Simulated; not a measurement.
This script drives the Python package of the program (0.2.0).

`run_ip.py`:
```python
"""Vertical ionisation energy and electron affinity of CH6BN3."""

import dft as az
from ase import Atoms


def energy(molecule, charge=0, unpaired=0):
    calc = molecule.calculation().basis(gaussian="def2-SVPD").correlation("mp2")
    if charge:
        calc = calc.charge(charge)
    if unpaired:
        calc = calc.spin("collinear", total=unpaired)
    return calc.run(threads=1).report["free_energy_ev"]

atoms = Atoms(["N", "C", "N", "B", "N", "H", "H", "H", "H", "H", "H"], positions=[
    (-0.5779, 0.9565, 0.6577),
    (-0.0316, -0.1871, 0.02),
    (0.3446, -1.2585, 0.9018),
    (0.7856, -0.052, -1.3463),
    (-0.7321, -0.6724, -1.1395),
    (-0.7384, 1.7852, -0.0579),
    (0.0784, 1.3596, 1.3613),
    (-0.3981, -1.4695, 1.5247),
    (1.1393, -0.8736, 1.5757),
    (1.602, 0.2988, -2.0088),
    (-1.4063, 0.0561, -1.4681),
])
ch6bn3 = az.Crystal.molecule_from_ase(atoms)

# total-energy differences at one geometry
parent = energy(ch6bn3, 0, 0)
cation = energy(ch6bn3, 1, 1)
print(f"E(N)   = {parent:.5f} eV")
print(f"E(N-1) = {cation:.5f} eV  (1 unpaired)")
print(f"vertical ionisation energy {cation - parent:.3f} eV")
anion = energy(ch6bn3, -1, 1)
print(f"E(N+1) = {anion:.5f} eV  (1 unpaired)")
print(f"vertical electron affinity {parent - anion:.3f} eV" + ("" if anion < parent else " (unbound in this basis)"))
print(f"fundamental gap IP - EA = {cation + anion - 2 * parent:.3f} eV")
```

It is started by `python run_ip.py`. How long does it take on 1 thread of Arm Neoverse V1 (shared host), and how much memory does it need?

It took about 31 s, with a peak of 0.44 GiB, for 3 runs of the engine.

Output of `python run_ip.py`:
```text
E(N)   = -6255.92532 eV
E(N-1) = -6247.35372 eV  (1 unpaired)
vertical ionisation energy 8.572 eV
E(N+1) = -6255.29255 eV  (1 unpaired)
vertical electron affinity -0.633 eV (unbound in this basis)
fundamental gap IP - EA = 9.204 eV
```

At this unrelaxed geometry removing an electron costs 8.57 eV and an added one is unbound in this basis (by 0.63 eV).

Notes:
- Total energies depend on the basis set; only differences at equal settings carry meaning.
- The geometry is a force-field or estimated start, not a minimum of this method, and the basis set is short of its limit. All parts are taken at fixed geometry, without zero-point energy. At an unrelaxed start these energies can be a whole eV from those at the minimum, and a small affinity can change sign.
- A negative electron affinity means that the anion is unbound here; its size hangs on the basis and tends to about zero as the basis grows, and so does its part in any gap built on it.
